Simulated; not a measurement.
# KOsC3: a trial structure relaxed, part 2 of 3

Aim: relax KOsC3 from this start, hexagonal perovskite (2H) type (P6_3/mmc, No. 194), and see where it ends.

DFT PBE, scalar-relativistic, plane waves, PAW. The steps go on from the part before.

### 3 Rough relaxation on the coarse mesh

File input.yaml:

```yaml
crystal:
  lattice:
    - [5.8443195851, 0.0, 0.0]
    - [-2.9221597926, 5.0613292285, 0.0]
    - [0.0, 0.0, 4.9931042992]
  atoms:
    - { symbol: K, position: [0.0, 0.0, 0.5] }
    - { symbol: K, position: [0.0, 0.0, 0.0] }
    - { symbol: Os, position: [0.3333333333, 0.6666666667, 0.75] }
    - { symbol: Os, position: [0.6666666667, 0.3333333333, 0.25] }
    - { symbol: C, position: [0.146, 0.2919999999, 0.25] }
    - { symbol: C, position: [0.854, 0.146, 0.75] }
    - { symbol: C, position: [0.854, 0.7080000001, 0.75] }
    - { symbol: C, position: [0.146, 0.854, 0.25] }
    - { symbol: C, position: [0.7080000001, 0.854, 0.25] }
    - { symbol: C, position: [0.2919999999, 0.146, 0.75] }
basis:
  ecutwfc: 420
kpoints:
  mp_grid: { grid: [3, 3, 4] }
hamiltonian:
  xc: pbe
scf:
  occupations: { method: gaussian, width: 0.1 }
  lower_state_search: "off"
output:
  forces: true
  stress: true
  eigenvalues: true
relax:
  adjacent_minimum: "off"
  f_tol: 0.04
  max_steps: 70
  cell: { stress_tol: 0.4 }
```

Run with:

```console
dft run input.yaml --threads 1 --pin off --max-ram 2560MiB --backend cpu --events-out ev --progress --plain --runs-dir out
```

Log:

```text
Warning: RAYON_NUM_THREADS=1 ignored (pool sized by the plan → 1); use --threads N
Engine: dft, aarch64-unknown-linux-gnu
Pseudopotentials: kind: paw
Pseudopotential: K, paw, valence charge 9, recommended cutoff 420 eV (normal), K.paw
Pseudopotential: Os, paw, valence charge 16, recommended cutoff 420 eV (normal), Os.paw
Pseudopotential: C, paw, valence charge 4, recommended cutoff 420 eV (normal), C.paw
Functional definition: PBE
  parameter kappa = 0.804
  parameter beta = 0.06672455060314922
  exchange = pbe_x(kappa = kappa, mu = beta*pi^2/3)
  correlation = pbe_c(beta = beta)
Crystal: 10 atoms, lattice volume = 147.696 Å³
Basis set: ecut = 420 eV, 2885 PW (Γ), exchange–correlation on 80×80×72 points (8 copies of the dense FFT grid, shifted against one another)
Bands: 47, of which v1, the nominal top of the filled ones, is band 37 counted from 1 (36 counted from 0)
Symmetry: 24 space group operations
Space group: P63/mmc (ITA 194), of the structure as read, at distance tolerance 5.3e-5 Å
k-points: 9 of 36
Non-local potential: K, projectors of the file, l = 0: 3, l = 1: 2, l = 2: 2
Non-local potential: Os, projectors of the file, l = 0: 3, l = 1: 2, l = 2: 2, l = 3: 1
Non-local potential: C, projectors of the file, l = 0: 2, l = 1: 2, l = 2: 1
PAW form: soft (Blöchl's): semilocal exchange-correlation on the pseudo side does not see the compensation charge
PAW one-centre angular grid: K, 110 points (default); XC on 64 Gauss nodes
PAW one-centre angular grid: Os, 590 points (default); XC on 64 Gauss nodes
PAW one-centre angular grid: C, 110 points (default); XC on 64 Gauss nodes
Initial density: superposition of atomic densities (neutral atoms: chi_scale 0, normalization atom), corrected by the library's trained network
Initial wavefunctions: pseudopotential atomic-orbital guess
Functional: x = pbe(κ = 0.804, μ = 0.2195149727645171), c = pbe(β = 0.06672455060314922)
SCF iter   1: F=—  HF=-27293.151317 eV  |F-HF|=—  |Δ(HF+E_count)|=         —  Δρ=4.70e-2  dr2=8.12e0  ethr=1.77e-3  ⟨swp⟩=5.6  Hψ=1540  notcnv=0
preconditioner: auto → Kerker (q_TF=auto, 2.431 Å⁻¹)  [metal: Δε(μ)=0.047 eV  Ē_g=7.054 eV  σ=0.100 eV  W_gap=0.25  n_scr=26 (ndim 8)  ℏωp=22.5 eV  f_vac=0.000  D(μ)=9.80/eV (n_scr^D=94)]
SCF iter   2: F=—  HF=-27292.646067 eV  |F-HF|=—  |Δ(HF+E_count)|=   5.05e-1  Δρ=1.28e-2  dr2=5.05e-1  ethr=1.77e-3  ⟨swp⟩=2.9  Hψ=770  notcnv=0  defer=19
SCF iter   3: F=—  HF=-27292.623374 eV  |F-HF|=—  |Δ(HF+E_count)|=   2.27e-2  Δρ=3.02e-3  dr2=1.06e-2  ethr=6.83e-4  ⟨swp⟩=1.7  Hψ=411  notcnv=0  defer=24
SCF iter   4: F=—  HF=-27292.628892 eV  |F-HF|=—  |Δ(HF+E_count)|=   5.52e-3  Δρ=9.28e-4  dr2=3.12e-3  ethr=1.44e-5  ⟨swp⟩=2.0  Hψ=648  notcnv=0  defer=24
SCF iter   5: F=—  HF=-27292.628848 eV  |F-HF|=—  |Δ(HF+E_count)|=   4.40e-5  Δρ=2.24e-4  dr2=1.61e-4  ethr=4.21e-6  ⟨swp⟩=1.4  Hψ=432  notcnv=0  defer=24
SCF iter   6: F=—  HF=-27292.628877 eV  |F-HF|=—  |Δ(HF+E_count)|=   2.86e-5  Δρ=6.32e-5  dr2=9.04e-6  ethr=2.18e-7  ⟨swp⟩=2.0  Hψ=551  notcnv=0  defer=24
SCF iter   7: F=—  HF=-27292.628885 eV  |F-HF|=—  |Δ(HF+E_count)|=   8.58e-6  Δρ=3.84e-5  dr2=3.73e-6  ethr=1.22e-8  ⟨swp⟩=2.1  Hψ=631  notcnv=0  defer=24
SCF iter   8: F=—  HF=-27292.628885 eV  |F-HF|=—  |Δ(HF+E_count)|=   1.66e-7  Δρ=1.14e-5  dr2=2.90e-7  ethr=5.04e-9  ⟨swp⟩=1.2  Hψ=401  notcnv=0  defer=24
SCF iter   9: F=-27292.628885 eV  HF=-27292.628885 eV  |F-HF|=2.87e-8  |Δ(HF+E_count)|=   1.20e-8  Δρ=3.76e-6  dr2=3.57e-8  ethr=1.35e-10  ⟨swp⟩=9.6  Hψ=1615  notcnv=0
SCF 1 converged in 9 iterations: F = -27292.628885 eV  dr2 = 3.57e-8
relax step   1: F+E_penalty+E_count = -27292.62888488 eV  Δ(F+E_penalty+E_count) = +0.000e0 eV  max|allowed force component| = 6.191e0 eV/Å  Δτ_max = 0.0000 Å  P = +5.516 GPa  Ω = 147.696 Å³  (9 SCF iters, dr2 threshold 1.00e-7 eV, accepted)
Crystal: 10 atoms, lattice volume = 135.543 Å³
Basis set: ecut = 420 eV, 2681 PW (Γ), exchange–correlation on 80×80×72 points (8 copies of the dense FFT grid, shifted against one another)
Initial density: handed on by an earlier stage of this run
Initial wavefunctions: those handed on with the density
iter 1 solved again at ethr=1.55e-3 eV; its pass at ethr=3.10e-3 eV (dr2=1.14e0 eV) is discarded
SCF iter   1: F=—  HF=-27299.789161 eV  |F-HF|=—  |Δ(HF+E_count)|=         —  Δρ=2.44e-2  dr2=1.18e0  ethr=1.55e-3  ⟨swp⟩=1.0  Hψ=2221  notcnv=0
preconditioner: auto → Kerker (q_TF=auto, 2.467 Å⁻¹)  [metal: Δε(μ)=0.042 eV  Ē_g=7.392 eV  σ=0.100 eV  W_gap=0.23  n_scr=26 (ndim 8)  ℏωp=23.4 eV  f_vac=0.000  D(μ)=11.82/eV (n_scr^D=150)]
SCF iter   2: F=—  HF=-27299.709833 eV  |F-HF|=—  |Δ(HF+E_count)|=   7.93e-2  Δρ=1.14e-2  dr2=1.99e-1  ethr=1.55e-3  ⟨swp⟩=1.0  Hψ=423  notcnv=0
SCF iter   3: F=—  HF=-27299.694141 eV  |F-HF|=—  |Δ(HF+E_count)|=   1.57e-2  Δρ=1.94e-3  dr2=3.84e-3  ethr=2.69e-4  ⟨swp⟩=1.1  Hψ=424  notcnv=0
SCF iter   4: F=—  HF=-27299.693964 eV  |F-HF|=—  |Δ(HF+E_count)|=   1.77e-4  Δρ=3.44e-4  dr2=1.61e-4  ethr=5.19e-6  ⟨swp⟩=2.4  Hψ=660  notcnv=0
SCF iter   5: F=—  HF=-27299.693986 eV  |F-HF|=—  |Δ(HF+E_count)|=   2.21e-5  Δρ=1.40e-4  dr2=2.16e-5  ethr=2.18e-7  ⟨swp⟩=2.4  Hψ=655  notcnv=0
SCF iter   6: F=—  HF=-27299.693986 eV  |F-HF|=—  |Δ(HF+E_count)|=   1.73e-7  Δρ=3.59e-5  dr2=2.33e-6  ethr=2.92e-8  ⟨swp⟩=1.7  Hψ=537  notcnv=0
SCF iter   7: F=-27299.693987 eV  HF=-27299.693987 eV  |F-HF|=3.31e-9  |Δ(HF+E_count)|=   4.36e-7  Δρ=8.66e-6  dr2=9.95e-8  ethr=1.35e-9  ⟨swp⟩=4.6  Hψ=1315  notcnv=0
SCF 2 converged in 7 iterations: F = -27299.693987 eV  dr2 = 9.95e-8
relax step   2: F+E_penalty+E_count = -27299.69398680 eV  Δ(F+E_penalty+E_count) = -7.065e0 eV  max|allowed force component| = 6.627e0 eV/Å  Δτ_max = 0.1652 Å  P = +3.027 GPa  Ω = 135.543 Å³  energy of the carried Pulay correction = +1.520e-2 eV  (7 SCF iters, dr2 threshold 1.00e-6 eV, accepted)
Crystal: 10 atoms, lattice volume = 130.684 Å³
Basis set: ecut = 420 eV, 2555 PW (Γ), exchange–correlation on 80×80×72 points (8 copies of the dense FFT grid, shifted against one another)
iter 1 solved again at ethr=4.86e-4 eV; its pass at ethr=3.10e-3 eV (dr2=3.60e-1 eV) is discarded
SCF iter   1: F=—  HF=-27307.595757 eV  |F-HF|=—  |Δ(HF+E_count)|=         —  Δρ=2.16e-2  dr2=3.75e-1  ethr=4.86e-4  ⟨swp⟩=1.0  Hψ=2063  notcnv=0
preconditioner: auto → Resta (q_TF=auto, 2.482 Å⁻¹)  ε∞=11.2  [insulator: Δε(μ)=0.124 eV  Ē_g=7.483 eV  σ=0.100 eV  W_gap=0.62  n_scr=28 (ndim 8)  ℏωp=23.9 eV  f_vac=0.000  D(μ)=6.71/eV (n_scr^D=70)  ε∞_Penn≈11.2]
SCF iter   2: F=—  HF=-27307.550018 eV  |F-HF|=—  |Δ(HF+E_count)|=   4.57e-2  Δρ=1.07e-2  dr2=6.80e-2  ethr=4.86e-4  ⟨swp⟩=1.7  Hψ=491  notcnv=0
SCF iter   3: F=—  HF=-27307.545948 eV  |F-HF|=—  |Δ(HF+E_count)|=   4.07e-3  Δρ=1.85e-3  dr2=3.61e-3  ethr=9.19e-5  ⟨swp⟩=2.2  Hψ=578  notcnv=0
SCF iter   4: F=—  HF=-27307.546085 eV  |F-HF|=—  |Δ(HF+E_count)|=   1.36e-4  Δρ=1.83e-4  dr2=6.58e-5  ethr=4.87e-6  ⟨swp⟩=2.3  Hψ=674  notcnv=0
SCF iter   5: F=—  HF=-27307.546016 eV  |F-HF|=—  |Δ(HF+E_count)|=   6.82e-5  Δρ=4.98e-5  dr2=2.61e-6  ethr=8.89e-8  ⟨swp⟩=2.1  Hψ=597  notcnv=0
SCF iter   6: F=-27307.546016 eV  HF=-27307.546016 eV  |F-HF|=2.62e-9  |Δ(HF+E_count)|=   2.74e-8  Δρ=8.53e-6  dr2=6.02e-8  ethr=1.35e-9  ⟨swp⟩=5.4  Hψ=1673  notcnv=0
the search or the solves at the SCF's close seem to have found levels that the self-consistency loop had missed (the run counts 1). By its estimate they hold under 1e-12 electrons; where the run keeps them, the occupations were computed again with them
SCF 3 converged in 6 iterations: F = -27307.546016 eV  dr2 = 6.02e-8
relax step   3: F+E_penalty+E_count = -27307.54601634 eV  Δ(F+E_penalty+E_count) = -7.852e0 eV  max|allowed force component| = 6.885e0 eV/Å  Δτ_max = 0.1947 Å  P = -2.758 GPa  Ω = 130.684 Å³  energy of the carried Pulay correction = +2.164e-2 eV  (6 SCF iters, dr2 threshold 1.00e-6 eV, accepted)
[... from here on, the SCF cycles and remarks between the steps are left out ...]
relax step   4: F+E_penalty+E_count = -27314.98932358 eV  Δ(F+E_penalty+E_count) = -7.443e0 eV  max|allowed force component| = 6.549e0 eV/Å  Δτ_max = 0.1953 Å  P = -7.736 GPa  Ω = 126.910 Å³  energy of the carried Pulay correction = +2.681e-2 eV  (6 SCF iters, dr2 threshold 1.00e-6 eV, accepted)
relax step   5: F+E_penalty+E_count = -27322.13047856 eV  Δ(F+E_penalty+E_count) = -7.141e0 eV  max|allowed force component| = 6.031e0 eV/Å  Δτ_max = 0.1950 Å  P = -8.495 GPa  Ω = 122.726 Å³  energy of the carried Pulay correction = +3.271e-2 eV  (6 SCF iters, dr2 threshold 1.00e-6 eV, accepted)
relax step   6: F+E_penalty+E_count = -27326.05931822 eV  Δ(F+E_penalty+E_count) = -3.929e0 eV  max|allowed force component| = 6.063e-1 eV/Å  Δτ_max = 0.1950 Å  P = +6.988 GPa  Ω = 118.445 Å³  energy of the carried Pulay correction = +3.893e-2 eV  (8 SCF iters, dr2 threshold 1.00e-6 eV, accepted)
relax step   7: F+E_penalty+E_count = -27326.24123776 eV  Δ(F+E_penalty+E_count) = -1.819e-1 eV  max|allowed force component| = 5.594e-1 eV/Å  Δτ_max = 0.0239 Å  P = -5.159 GPa  Ω = 132.571 Å³  energy of the carried Pulay correction = +1.911e-2 eV  (7 SCF iters, dr2 threshold 1.00e-6 eV, accepted)
relax step   8: F+E_penalty+E_count = -27326.54842233 eV  Δ(F+E_penalty+E_count) = -3.072e-1 eV  max|allowed force component| = 1.231e0 eV/Å  Δτ_max = 0.0487 Å  P = -1.345 GPa  Ω = 132.467 Å³  energy of the carried Pulay correction = +1.925e-2 eV  (6 SCF iters, dr2 threshold 1.00e-6 eV, accepted)
relax step   9: F+E_penalty+E_count = -27326.97954519 eV  Δ(F+E_penalty+E_count) = -4.311e-1 eV  max|allowed force component| = 5.303e-1 eV/Å  Δτ_max = 0.0190 Å  P = -2.464 GPa  Ω = 129.025 Å³  energy of the carried Pulay correction = +2.390e-2 eV  (7 SCF iters, dr2 threshold 1.00e-6 eV, accepted)
relax step  10: F+E_penalty+E_count = -27327.30531526 eV  Δ(F+E_penalty+E_count) = -3.258e-1 eV  max|allowed force component| = 8.345e-2 eV/Å  Δτ_max = 0.0278 Å  P = +2.415 GPa  Ω = 127.301 Å³  energy of the carried Pulay correction = +2.627e-2 eV  (7 SCF iters, dr2 threshold 1.00e-6 eV, accepted)
relax step  11: F+E_penalty+E_count = -27327.38628378 eV  Δ(F+E_penalty+E_count) = -8.097e-2 eV  max|allowed force component| = 9.100e-1 eV/Å  Δτ_max = 0.0364 Å  P = +7.358 GPa  Ω = 130.457 Å³  energy of the carried Pulay correction = +2.195e-2 eV  (7 SCF iters, dr2 threshold 1.00e-6 eV, accepted)
relax step  12: F+E_penalty+E_count = -27327.52367740 eV  Δ(F+E_penalty+E_count) = -1.374e-1 eV  max|allowed force component| = 8.242e-3 eV/Å  Δτ_max = 0.0106 Å  P = +0.330 GPa  Ω = 134.020 Å³  energy of the carried Pulay correction = +1.719e-2 eV  (7 SCF iters, dr2 threshold 1.00e-6 eV, accepted)
relax step  13: F+E_penalty+E_count = -27327.54139312 eV  Δ(F+E_penalty+E_count) = -1.772e-2 eV  max|allowed force component| = 7.603e-3 eV/Å  Δτ_max = 0.0068 Å  P = +0.013 GPa  Ω = 135.973 Å³  energy of the carried Pulay correction = +1.464e-2 eV  (6 SCF iters, dr2 threshold 1.00e-6 eV, accepted)
relax step  14: F+E_penalty+E_count = -27327.54230423 eV  Δ(F+E_penalty+E_count) = -9.111e-4 eV  max|allowed force component| = 5.564e-3 eV/Å  Δτ_max = 0.0021 Å  P = +0.012 GPa  Ω = 136.530 Å³  energy of the carried Pulay correction = +1.391e-2 eV  (6 SCF iters, dr2 threshold 7.32e-7 eV, accepted)
Basis set: ecut = 420 eV, 2697 PW (Γ), exchange–correlation on 90×90×60 points (8 copies of the dense FFT grid, shifted against one another)
Initial wavefunctions: pseudopotential atomic-orbital guess (no wavefunctions were taken with the density)
iter 1 solved again at ethr=8.50e-7 eV; its pass at ethr=3.10e-3 eV (dr2=6.29e-4 eV) is discarded
SCF iter   1: F=—  HF=-27327.543966 eV  |F-HF|=—  |Δ(HF+E_count)|=         —  Δρ=3.78e-4  dr2=1.62e-5  ethr=8.50e-7  ⟨swp⟩=3.0  Hψ=2797  notcnv=0
preconditioner: auto → Kerker (q_TF=auto, 2.464 Å⁻¹)  [metal: Δε(μ)=0.026 eV  Ē_g=9.874 eV  σ=0.100 eV  W_gap=0.14  n_scr=32 (ndim 8)  ℏωp=23.4 eV  f_vac=0.000  D(μ)=9.80/eV (n_scr^D=124)]
SCF iter   2: F=—  HF=-27327.545126 eV  |F-HF|=—  |Δ(HF+E_count)|=   1.16e-3  Δρ=1.96e-4  dr2=4.21e-6  ethr=2.19e-8  ⟨swp⟩=2.0  Hψ=644  notcnv=0
SCF iter   3: F=—  HF=-27327.545279 eV  |F-HF|=—  |Δ(HF+E_count)|=   1.52e-4  Δρ=1.24e-5  dr2=3.56e-8  ethr=5.69e-9  ⟨swp⟩=2.0  Hψ=663  notcnv=0
iter 4 did not close the SCF: its close was put off for the readings that it lacked (scf_convergence_deferred on its scf_iter line)
SCF iter   4: F=-27327.545279 eV  HF=-27327.545279 eV  |F-HF|=1.02e-8  |Δ(HF+E_count)|=   1.79e-7  Δρ=2.61e-6  dr2=4.48e-9  ethr=4.82e-11  ⟨swp⟩=2.0  Hψ=604  notcnv=0
iter 5 did not close the SCF: its close was put off for the readings that it lacked (scf_convergence_deferred on its scf_iter line)
SCF iter   5: F=-27327.545279 eV  HF=-27327.545279 eV  |F-HF|=1.24e-10  |Δ(HF+E_count)|=   1.23e-8  Δρ=2.93e-7  dr2=2.98e-10  ethr=6.06e-12  ⟨swp⟩=2.6  Hψ=650  notcnv=0
SCF iter   6: F=-27327.545279 eV  HF=-27327.545279 eV  |F-HF|=5.46e-11  |Δ(HF+E_count)|=  2.18e-11  Δρ=1.35e-7  dr2=8.79e-11  ethr=1.00e-12  ⟨swp⟩=4.3  Hψ=1321  notcnv=0
SCF 15 converged in 6 iterations: F = -27327.545279 eV  dr2 = 8.79e-11
relax step  15: F+E_penalty+E_count = -27327.54527890 eV  Δ(F+E_penalty+E_count) = -2.975e-3 eV  max|allowed force component| = 4.348e-3 eV/Å  Δτ_max = 0.0000 Å  P = +0.064 GPa  Ω = 136.530 Å³  stress off target by 1.68e-1 GPa  SCF on the basis re-selected at this cell (its energy is not comparable with the rows above)  (6 SCF iters)
basis re-selected at this cell: Δ(F+E_penalty+E_count) = -2.975e-3 eV, ΔP = +0.052 GPa vs the last step (what re-selecting the basis moved, of the pressure what is left beyond the Pulay correction that the steps carried, after the strain that the cell walked since its last selection, with what the two solves' SCF thresholds leave and, on support functions, any second-order correction that the steps lacked; it is no measure of the basis error at this ecutwfc). The dense FFT grid was sized anew with the basis: this SCF ran on 45×45×30 points, the steps before it on 40×40×36, so part of this shift can come from that change (see relax.cell in the input reference). This SCF's stress stands 1.68e-1 GPa from its target on what of the cell is left free (relax.cell.stress_tol is 4.00e-1 GPa) and its largest allowed force component is 4.35e-3 eV/Å (relax.f_tol is 4.00e-2 eV/Å): within both
SCF converged after 6 iterations
Free energy (F): -27327.545279 eV
Harris-Foulkes:  -27327.545279 eV  (|F-HF|=5.46e-11)
Internal energy: -27327.496227 eV  (E = F + TS)
E sigma→0 (E₀):  -27327.520753 eV
Entropy (-TS):   -0.049052 eV (-4.905 meV/atom)
Fermi energy:    9.761106 eV
--- Per-component energies (eV) ---
  E_band       = -659.510632
  E_kinetic    = 2157.859912
  E_local      = -4647.955861  (includes V_loc(G=0)·N_el)
  E_nonlocal   = 184.112325
  E_hartree    = 1700.873697
  E_xc         = -1082.898401
  E_vxc        = -1242.681177  (∫ρ·V_xc dr)
  E_paw        = -20179.268415  (= ΣΔE_a)
  E_vpaw       = -512.593109  (= ΣTr[D̂ρ^β])
  E_aug_tail   = -0.000168  (compensation charges beyond the density's cutoff)
  E_ewald      = -5460.219314
  E_smearing   = -0.049052  (= −TS)
  E_closure    = 0.000000  (closes the sum)
  Σ components = -27327.545279   (vs F -27327.545279, Δ=0.00e0)
--- Forces (eV/Å), atoms counted from 1 ---
  atom   1  K      0.00000000    -0.00000000     0.00000000
  atom   2  K      0.00000000     0.00000000     0.00000000
  atom   3  Os     0.00000000    -0.00000000     0.00000000
  atom   4  Os    -0.00000000     0.00000000     0.00000000
  atom   5  C      0.00000000    -0.00434838    -0.00000000
  atom   6  C      0.00376580    -0.00217419    -0.00000000
  atom   7  C     -0.00000000     0.00434838     0.00000000
  atom   8  C     -0.00376580     0.00217419     0.00000000
  atom   9  C      0.00376580     0.00217419     0.00000000
  atom  10  C     -0.00376580    -0.00217419     0.00000000
  max |Σ_I F_I| component: 1.56e-17 eV/Å
--- Stress (GPa, compression-positive) ---
        0.168493       0.000000       0.000000
       -0.000000       0.168493      -0.000000
        0.000000      -0.000000      -0.145323
  P = ⅓ Tr σ = 0.0639 GPa (0.639 kbar)
--- Band table (eV; the first three rows and the last of 9) ---
  k-point 0: bands = ["-76.1734", "-76.1733", "-35.9129", "-35.9104", "-35.4354", "-35.4354", "-35.4319", "-35.4319", "-21.8964", "-18.8714", "-8.5537", "-8.3965", "-8.1703", "-4.7847", "-4.7847", "-2.6419", "-2.6419", "1.0125", "1.7065", "1.7065", "2.6403", "2.6403", "4.1139", "4.2682", "5.0624", "6.4281", "6.4281", "6.9369", "6.9369", "7.3902", "7.3902", "7.4766", "8.0880", "8.0880", "9.4299", "9.5953", "9.5953", "9.8144", "10.3034", "10.3034", "11.8483", "13.7573", "13.7573", "13.8522", "15.2179", "15.2179", "15.5941"]
  k-point 1: bands = ["-76.1733", "-76.1733", "-35.9160", "-35.9143", "-35.4348", "-35.4348", "-35.4324", "-35.4324", "-21.5689", "-19.4933", "-8.1087", "-7.9533", "-7.2414", "-4.5262", "-4.5262", "-3.0285", "-3.0285", "-0.7638", "1.5940", "1.5940", "2.1560", "2.1560", "2.8261", "3.1384", "4.7399", "7.0078", "7.1769", "7.1769", "7.7229", "7.7229", "8.1262", "8.1262", "8.4116", "8.4116", "9.2872", "9.2872", "9.3626", "9.9522", "9.9522", "10.2171", "13.2578", "13.2578", "13.3657", "13.3657", "14.4819", "15.0936", "15.0936"]
  k-point 2: bands = ["-76.1733", "-76.1733", "-35.9187", "-35.9187", "-35.4335", "-35.4335", "-35.4335", "-35.4335", "-20.6620", "-20.6620", "-7.7327", "-7.7327", "-4.2026", "-4.2026", "-3.8386", "-3.8386", "-3.8386", "-3.8386", "1.6389", "1.6389", "1.6389", "1.6389", "1.8107", "1.8107", "5.7629", "5.7629", "8.0390", "8.0390", "8.0390", "8.0390", "8.9989", "8.9989", "8.9989", "8.9989", "9.7775", "9.7775", "10.1320", "10.1320", "10.1320", "10.1320", "11.0665", "11.0665", "11.0665", "11.0665", "16.7125", "16.7125", "16.7125"]
  k-point 8: bands = ["-76.1733", "-76.1733", "-35.9187", "-35.9187", "-35.4335", "-35.4335", "-35.4335", "-35.4335", "-20.6618", "-20.6618", "-7.7365", "-7.7365", "-4.2045", "-4.2045", "-3.8595", "-3.8595", "-3.8115", "-3.8115", "1.3624", "1.3624", "1.5711", "1.5711", "2.2112", "2.2112", "6.2854", "6.2854", "7.4529", "7.4529", "7.9599", "7.9599", "8.5781", "8.5781", "9.2625", "9.2625", "9.7003", "9.7003", "9.9891", "9.9891", "10.2009", "10.2009", "10.9639", "10.9639", "11.1832", "11.1832", "16.0891", "16.0891", "17.0123"]
--- Relaxed structure (14 steps of the walk, 14 accepted, 1 SCFs on fresh bases) ---
  F+E_penalty+E_count = -27327.54527890 eV   max|allowed force component| = 4.348e-3 eV/Å   (the final SCF, on the basis selected at the relaxed cell)
  cell:  # Å, volume = 136.5300 Å³
    - [6.066139180483708, 2.9963004817259164e-11, 1.9519236240168027e-34]
    - [-3.0330695902678024, 5.253430633176024, 1.4828242892681815e-34]
    - [-8.03494089248343e-34, 3.107854496149252e-34, 4.284229367551897]
  atoms:
    - { symbol: K, position: [5.483882765390586e-20, 2.4248903871776866e-18, 0.5] }
    - { symbol: K, position: [5.483882765390524e-20, 2.424890387177686e-18, -6.708054250621891e-35] }
    - { symbol: Os, position: [0.3333333333333333, 0.6666666666666669, 0.7500000000000001] }
    - { symbol: Os, position: [0.6666666666666669, 0.33333333333333337, 0.25] }
    - { symbol: C, position: [0.2508404835191598, 0.5016809670383197, 0.25] }
    - { symbol: C, position: [0.7491595164808399, 0.2508404835191597, 0.7500000000000001] }
    - { symbol: C, position: [0.7491595164808402, 0.49831903296168045, 0.7500000000000001] }
    - { symbol: C, position: [0.2508404835191597, 0.7491595164808402, 0.25] }
    - { symbol: C, position: [0.49831903296168023, 0.7491595164808401, 0.25] }
    - { symbol: C, position: [0.5016809670383197, 0.2508404835191598, 0.7500000000000001] }
```

Run time: 70 s. Hardware: 1 thread of Arm Neoverse V1, shared host; peak memory 0.4 GiB.

Step by step:

```
step  energy from step 1 (eV/cell)  largest force component (eV/Å)  pressure (GPa)  volume (Å³)
   1                        0.0000                          6.1910            5.52       147.70
   2                       -7.0651                          6.6272            3.03       135.54
   3                      -14.9171                          6.8846           -2.76       130.68
   4                      -22.3604                          6.5487           -7.74       126.91
   5                      -29.5016                          6.0313           -8.49       122.73
   6                      -33.4304                          0.6063            6.99       118.44
   7                      -33.6124                          0.5594           -5.16       132.57
   8                      -33.9195                          1.2311           -1.34       132.47
   9                      -34.3507                          0.5303           -2.46       129.03
  10                      -34.6764                          0.0834            2.41       127.30
  11                      -34.7574                          0.9100            7.36       130.46
  12                      -34.8948                          0.0082            0.33       134.02
  13                      -34.9125                          0.0076            0.01       135.97
  14                      -34.9134                          0.0056            0.01       136.53
  15                      -34.9164                          0.0043            0.06       136.53
```

Step 1 is the start. Step 15 repeats the geometry before it on a plane-wave basis chosen anew for that cell, so its energy need not be comparable with the rows above.

|  | before | after | change |
| --- | --- | --- | --- |
| a (Å) | 5.844 | 6.066 | +3.8 % |
| b (Å) | 5.844 | 6.066 | +3.8 % |
| c (Å) | 4.993 | 4.284 | -14.2 % |
| volume (Å³/atom) | 14.77 | 13.65 | -7.6 % |
| shortest distance (Å) | 1.935 | 1.501 | -22.4 % |
| space group (0.01 Å) | P6_3/mmc | P6_3/mmc | same |

Forces and stress were held to the start's 24 operations: a distortion of lower symmetry was not tested.

[end of part 2 of 3]
